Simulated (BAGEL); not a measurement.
# SeF6 (selenium hexafluoride): B3LYP/def2-SVP (density fitting with cc-pvqz-jkfit)

What is the energy change on altering one bond length of SeF6 (selenium hexafluoride) at B3LYP/def2-SVP (density fitting with cc-pvqz-jkfit)? 

The results are computed with BAGEL 1.2.2.

3 further runs of the same task are left out: 2 that didn't finish, 1 set aside as unsound or not needed.

## Step 1: Starting point

SeF6: 7 atoms, total charge 0, spin state singlet. As SMILES, `F[Se](F)(F)(F)(F)F`. The shape is that of a PBE0-D4/def2-TZVP optimisation.

Bond lengths: F1–Se2 1.689 Å, Se2–F3 1.689 Å, Se2–F4 1.689 Å, Se2–F5 1.689 Å, Se2–F6 1.689 Å, Se2–F7 1.689 Å. Some angles: F1–Se2–F3 90.0°, F1–Se2–F4 90.0°, F1–Se2–F5 90.0°, F1–Se2–F6 180.0°, F1–Se2–F7 90.0°, F3–Se2–F4 90.0°, F3–Se2–F5 180.0°, F3–Se2–F6 90.0°, F3–Se2–F7 90.0°, F4–Se2–F5 90.0°.

## Step 2: A single-point energy at B3LYP/def2-SVP (density fitting with cc-pvqz-jkfit)

Contents of input.json:

```json
{ "bagel": [

{
  "title": "molecule",
  "basis": "svp",
  "df_basis": "cc-pvqz-jkfit",
  "angstrom": true,
  "geometry": [
    { "atom": "F", "xyz": [      -0.496650,      -1.587690,      -0.291300 ] },
    { "atom": "Se", "xyz": [       0.000010,      -0.000010,      -0.000010 ] },
    { "atom": "F", "xyz": [       1.393230,      -0.575520,       0.761570 ] },
    { "atom": "F", "xyz": [      -0.815150,      -0.016350,       1.479020 ] },
    { "atom": "F", "xyz": [      -1.393250,       0.575530,      -0.761490 ] },
    { "atom": "F", "xyz": [       0.496640,       1.587700,       0.291240 ] },
    { "atom": "F", "xyz": [       0.815180,       0.016330,      -1.479030 ] }
  ]
},

{ "title": "ks", "xc_func": "b3lyp" },

{ "title": "print", "file": "orbitals.molden", "orbitals": true }

]}
```

Command:

```bash
BAGEL_NUM_THREADS=1 BAGEL input.json > input.out
```

Log:

```text
* using 1 threads per process

  ===============================================================
  ===============================================================

  *** Geometry ***

  { "atom" : "F", "xyz" : [     -0.938532,     -3.000299,     -0.550477 ] },
  { "atom" : "Se", "xyz" : [      0.000019,     -0.000019,     -0.000019 ] },
  { "atom" : "F", "xyz" : [      2.632823,     -1.087575,      1.439159 ] },
  { "atom" : "F", "xyz" : [     -1.540410,     -0.030897,      2.794943 ] },
  { "atom" : "F", "xyz" : [     -2.632861,      1.087594,     -1.439008 ] },
  { "atom" : "F", "xyz" : [      0.938514,      3.000318,      0.550364 ] },
  { "atom" : "F", "xyz" : [      1.540467,      0.030859,     -2.794962 ] },

  Number of auxiliary basis functions:      854

  Since a DF basis is specified, we compute 2- and 3-index integrals:
    o Being stored without compression. Storage requirement is 0.092 GB

  Number of basis functions:      116
  Number of electrons      :       88

    * METHOD: MOLECULE                             1.47

  *** Kohn-Sham DFT ***

    * Removing 15022 points whose weight is below 1.00e-10
    * Grid points: 89320

  === Nuclear Repulsion ===
   828.7044397819

       - DIIS with orbital gradients will be used.

  === KS iteration (b3lyp / svp) ===
      0      -2865.20778460          0.17365407           1.33
      1      -2657.15525844          0.27383864           1.32
      2      -2844.02106923          0.15195020           1.32
      3      -2987.75741941          0.10568508           1.32
      4      -2922.73908441          0.22510678           1.32
      5      -2979.54299213          0.17117840           1.32
      6      -2923.45863380          0.22637973           1.32
      7      -2924.33679344          0.22313078           1.32
      8      -2991.05642294          0.09185116           1.32
      9      -2997.41485261          0.05262529           1.32
     10      -2999.65677463          0.01117369           1.32
     11      -2999.73121374          0.00502398           1.32
     12      -2999.75179281          0.00208430           1.32
     13      -2999.75554772          0.00044601           1.32
     14      -2999.75569764          0.00020389           1.32
     15      -2999.75574103          0.00001965           1.32
     16      -2999.75574142          0.00000467           1.32
     17      -2999.75574142          0.00000340           1.32
     18      -2999.75574143          0.00000156           1.32
     19      -2999.75574144          0.00000030           1.32
     20      -2999.75574144          0.00000018           1.32
     21      -2999.75574144          0.00000010           1.32
     22      -2999.75574144          0.00000003           1.32
     23      -2999.75574144          0.00000002           1.32
     24      -2999.75574144          0.00000001           1.32
     25      -2999.75574144          0.00000001           1.32
    * SCF iteration converged.

    * Permanent dipole moment:
           (   -0.000046,     0.000054,     0.000060) a.u.

    * METHOD: KS                                  35.13

    * METHOD: PRINT                                0.05

  ===============================================================
```

Run time: 37 s. Hardware: 1 thread of Arm Neoverse N1, shared host; peak memory 0.62 GiB.

## Step 3: The distorted shape, same level

Contents of calc.json:

```json
{ "bagel" : [

{
  "title" : "molecule",
  "basis" : "svp",
  "df_basis" : "cc-pvqz-jkfit",
  "angstrom" : true,
  "geometry" : [
    { "atom" : "F", "xyz" : [    1.175256,   -2.278336,    0.622473 ] },
    { "atom" : "Se", "xyz" : [    1.671916,   -0.690656,    0.913763 ] },
    { "atom" : "F", "xyz" : [    3.065136,   -1.266166,    1.675343 ] },
    { "atom" : "F", "xyz" : [    0.856756,   -0.706996,    2.392793 ] },
    { "atom" : "F", "xyz" : [   -1.393250,    0.575530,   -0.761490 ] },
    { "atom" : "F", "xyz" : [    2.168546,    0.897054,    1.205013 ] },
    { "atom" : "F", "xyz" : [    2.487086,   -0.674316,   -0.565257 ] }
  ]
},
{
  "title" : "ks",
  "xc_func" : "b3lyp"
},
{
  "title" : "print",
  "file" : "orbitals.molden",
  "orbitals" : true
}

]}
```

Command:

```bash
BAGEL_NUM_THREADS=1 BAGEL calc.json > calc.out
```

Log:

```text
* using 1 threads per process

  ===============================================================
  ===============================================================

  *** Geometry ***

  { "atom" : "F", "xyz" : [      2.220912,     -4.305431,      1.176303 ] },
  { "atom" : "Se", "xyz" : [      3.159463,     -1.305151,      1.726762 ] },
  { "atom" : "F", "xyz" : [      5.792268,     -2.392707,      3.165939 ] },
  { "atom" : "F", "xyz" : [      1.619034,     -1.336029,      4.521723 ] },
  { "atom" : "F", "xyz" : [     -2.632861,      1.087594,     -1.439008 ] },
  { "atom" : "F", "xyz" : [      4.097958,      1.695186,      2.277145 ] },
  { "atom" : "F", "xyz" : [      4.699911,     -1.274273,     -1.068181 ] },

  Number of auxiliary basis functions:      854

  Since a DF basis is specified, we compute 2- and 3-index integrals:
    o Being stored without compression. Storage requirement is 0.092 GB

  Number of basis functions:      116
  Number of electrons      :       88

    * METHOD: MOLECULE                             1.47

  *** Kohn-Sham DFT ***

    * Removing 12963 points whose weight is below 1.00e-10
    * Grid points: 91379

  === Nuclear Repulsion ===
   741.8715313342

       - DIIS with orbital gradients will be used.

  === KS iteration (b3lyp / svp) ===
      0      -2856.74886357          0.17325209           1.36
      1      -2483.57572376          0.22590931           1.34
      2      -2830.48984376          0.16559707           1.34
      3      -2950.07811215          0.11595792           1.33
      4      -2994.77396514          0.05940810           1.34
      5      -2996.26657349          0.04399783           1.34
      6      -2993.40872502          0.03465978           1.34
      7      -2998.52860747          0.02450815           1.33
      8      -2998.40895641          0.02684074           1.33
      9      -2999.14333744          0.01267871           1.34
     10      -2999.33594495          0.00768258           1.33
     11      -2994.12523665          0.02630894           1.33
     12      -2998.58100356          0.01667966           1.33
     13      -2999.35681211          0.00741331           1.33
     14      -2999.33366971          0.00766332           1.33
     15      -2999.33037115          0.00753628           1.33
     16      -2999.32824963          0.00756885           1.33
     17      -2998.81350008          0.01176056           1.33
     18      -2999.31649432          0.00753341           1.33
     19      -2999.31957969          0.00752611           1.33
     20      -2999.31792602          0.00753533           1.33
     21      -2999.32654529          0.00742304           1.33
     22      -2999.32487694          0.00749475           1.33
     23      -2985.74839607          0.03343561           1.34
     24      -2999.32617006          0.00813434           1.33
     25      -2999.30443812          0.00849183           1.33
     26      -2999.33647069          0.01069725           1.33
[... 24 lines of this table left out ...]
     51      -2999.55382577          0.00000096           1.35
     52      -2999.55382579          0.00000062           1.35
     53      -2999.55382581          0.00000057           1.34
     54      -2999.55382581          0.00000056           1.34
     55      -2999.55382580          0.00000129           1.33
     56      -2999.55382581          0.00000024           1.33
     57      -2999.55382581          0.00000008           1.33
     58      -2999.55382581          0.00000004           1.33
     59      -2999.55382581          0.00000004           1.33
     60      -2999.55382581          0.00000001           1.34
     61      -2999.55382581          0.00000001           1.33
     62      -2999.55382581          0.00000001           1.33
     63      -2999.55382581          0.00000001           1.33
    * SCF iteration converged.

    * Permanent dipole moment:
           (   -1.051905,     0.434561,    -0.574861) a.u.

    * METHOD: KS                                  86.29

    * METHOD: PRINT                                0.05

  ===============================================================
```

Run time: 88 s. Hardware: 1 thread of Arm Neoverse N1, shared host; peak memory 0.62 GiB.

## Step 4: Results

Level: B3LYP/def2-SVP (density fitting with cc-pvqz-jkfit).

```
                                                          quantity           value
                                         first shape: total energy  -2999.75574 Eh
                                        first shape: dipole moment          0.00 D
                                          first shape: HOMO energy       -12.14 eV
                                          first shape: LUMO energy        -3.64 eV
                                        first shape: HOMO–LUMO gap         8.49 eV
                                     distorted shape: total energy  -2999.55383 Eh
                                    distorted shape: dipole moment          3.24 D
                                      distorted shape: HOMO energy        -9.04 eV
                                      distorted shape: LUMO energy        -7.83 eV
                                    distorted shape: HOMO–LUMO gap         1.21 eV
energy change with the Se2–F5 bond stretched from 1.689 to 3.716 Å        5.494 eV
```

**Reading.** One bond (distorted shape) is far stretched, which a spin-restricted single reference describes badly; a broken-symmetry solution may lie lower. With the Se2–F5 bond stretched from 1.689 to 3.716 Å the energy rises by 5.49 eV (530 kJ/mol). The first shape isn't relaxed at this level, so the change isn't measured from a minimum. A restricted reference can't describe the breaking bond well at this length.
